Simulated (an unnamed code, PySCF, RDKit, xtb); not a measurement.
# Which structure has the formula C2H6BeO?, part 3 of 3

Task: start from the formula C2H6BeO, draw up candidate structures, narrow them down in stages, and characterise the one that lies lowest at 298.15 K.

xtb, the unnamed code and PySCF; isolated molecules.

**18. The triplet at the same geometry (PBE0/def2-TZVPD)**

input.yaml reads:

```yaml
crystal:
  periodic: [false, false, false]
  atoms:
    - {symbol: C, position_ang: [-1.068132, -0.709879, 0.414537]}
    - {symbol: C, position_ang: [-0.141531, -0.911410, -0.805441]}
    - {symbol: Be, position_ang: [-0.082811, 0.367629, -1.917044]}
    - {symbol: O, position_ang: [0.025911, 1.442542, -2.834198]}
    - {symbol: H, position_ang: [-0.775524, 0.166527, 1.005988]}
    - {symbol: H, position_ang: [-2.111383, -0.556564, 0.110995]}
    - {symbol: H, position_ang: [-1.055242, -1.574178, 1.092508]}
    - {symbol: H, position_ang: [0.880938, -1.116285, -0.450504]}
    - {symbol: H, position_ang: [-0.439088, -1.828731, -1.337464]}
    - {symbol: H, position_ang: [-0.588610, 1.807324, -3.474109]}
basis:
  gaussian:
    orbitals: def2-TZVPD
magnetization:
  spin_polarized: true
  initial_magnetization: 2
hamiltonian:
  xc: pbe0
```

Command:

```sh
$ dft run input.yaml --threads 1 --pin off --max-ram 2610MiB --events-out events.jsonl --progress --plain --runs-dir runs
```

The log of the run, shortened:

```text
Warning: RAYON_NUM_THREADS=1 ignored (pool sized by the plan → 1); use --threads N
Functional definition: PBE0
  name "PBE0"
[...]
995 factors; their error is unknown
[...]
mean field -4611.77805062 eV, -169.4797173850 hartree, gradient 1.2e-5 eV, S^2 2.004382; 8 other end points of the search recorded, 0 dependent functions left out
reference -4611.77809980 eV, -169.4797191920 hartree; 16, 14 occupied and 174, 176 virtual orbitals, 995 factors
Total energy: -4611.77809980 eV, -169.4797191920 hartree
```

Wall time 27 s (1 thread of Arm Neoverse V1, shared host).

It lies 6.31 eV above the singlet.

**19. Stability of the closed-shell solution (PBE0/def2-SVP)**

calc.py reads:

```python
from pyscf import gto, dft

mol = gto.M(
    atom='''
C     -1.068132    -0.709879     0.414537
C     -0.141531    -0.911410    -0.805441
Be    -0.082811     0.367629    -1.917044
O      0.025911     1.442542    -2.834198
H     -0.775524     0.166527     1.005988
H     -2.111383    -0.556564     0.110995
H     -1.055242    -1.574178     1.092508
H      0.880938    -1.116285    -0.450504
H     -0.439088    -1.828731    -1.337464
H     -0.588610     1.807324    -3.474109
''',
    charge=0,
    basis='def2-svp',
    verbose=3,
    spin=0,
    max_memory=1860,
)

ks = dft.RKS(mol, xc='pbe0')
ks = ks.density_fit(auxbasis='def2-universal-jkfit')
ks.max_cycle = 100
ks.grids.level = 3
ks.kernel()
if not ks.converged:
    ks = ks.newton().run(ks.mo_coeff, ks.mo_occ)

e_tot = ks.e_tot
print('Final energy', e_tot)
mo_i, mo_e, stable_i, stable_e = ks.stability(internal=True, external=True, return_status=True)
print('stable: internal', stable_i, 'external', stable_e)
```

Command:

```sh
$ OMP_NUM_THREADS=1 python calc.py
```

The log of the run:

```text
converged SCF energy = -169.513269250805
Final energy -169.51326925080542
<class 'pyscf.df.df_jk.DFRKS'> wavefunction is stable in the internal stability analysis
<class 'pyscf.df.df_jk.DFRKS'> wavefunction is stable in the real -> complex stability analysis
<class 'pyscf.df.df_jk.DFRKS'> wavefunction is stable in the RHF/RKS -> UHF/UKS stability analysis
stable: internal True external True
```

**20. Outcome**

The summary covers parts 1 to 3.

| quantity | value |
| --- | --- |
| lowest structure found | C[CH2][Be][OH], singlet, C1 |
| next finalist | [CH3][Be][O]C, singlet, 5.7 kcal/mol higher in G |
| share at equilibrium, among the finalists | 100.0 % |
| funnel | 25 starts, 15 minima at GFN2-xTB, 9 screening runs, 3 relaxed, 3 ranked |
| harmonic wavenumbers, lowest and highest (B3LYP/6-31G*) | 60 and 3918 cm⁻¹ |
| rotational constants, same geometry | 0.9, 0.1062, 0.09887 cm⁻¹ |
| dipole moment (PBE0/def2-TZVPD) | 1.13 D |
| HOMO energy (PBE0/def2-TZVPD) | -7.76 eV |
| LUMO energy (PBE0/def2-TZVPD) | -0.25 eV |
| HOMO–LUMO gap (PBE0/def2-TZVPD) | 7.51 eV |
| lowest excitation (TD-B3LYP/def2-SVPD) | 6.40 eV (f = 0.040) |
| strongest of the states computed, same level | 7.52 eV (f = 0.046) |
| lowest triplet excitation, same level, Tamm-Dancoff | 6.07 eV |
| vertical ionisation energy | 10.12 eV |
| vertical electron affinity | -0.68 eV (unbound: the value depends on the basis) |
| vertical triplet less singlet | +6.31 eV |

What this shows: `C[CH2][Be][OH]` comes out lowest. The margin of 5.7 kcal/mol over the next finalist is beyond the usual error of the last level; it says nothing of structures that weren't ranked. r2SCAN-D4/def2-SVP, HF/def2-TZVP and MP2/def2-TZVP already put its bonding pattern lowest among the structures in one piece; GFN2-xTB favours the singlet [BeH][O]CC; HF/STO-3G and B3LYP/6-31G* favour the singlet [CH3][Be][O]C. The search is not exhaustive (a finite list of starts, one conformer a finalist), so a lower isomer can't be ruled out. Patterns outside the rules of the enumeration were met only by chance. The lowest isomer need not be the one that is made and kept in a bottle, which depends on barriers.
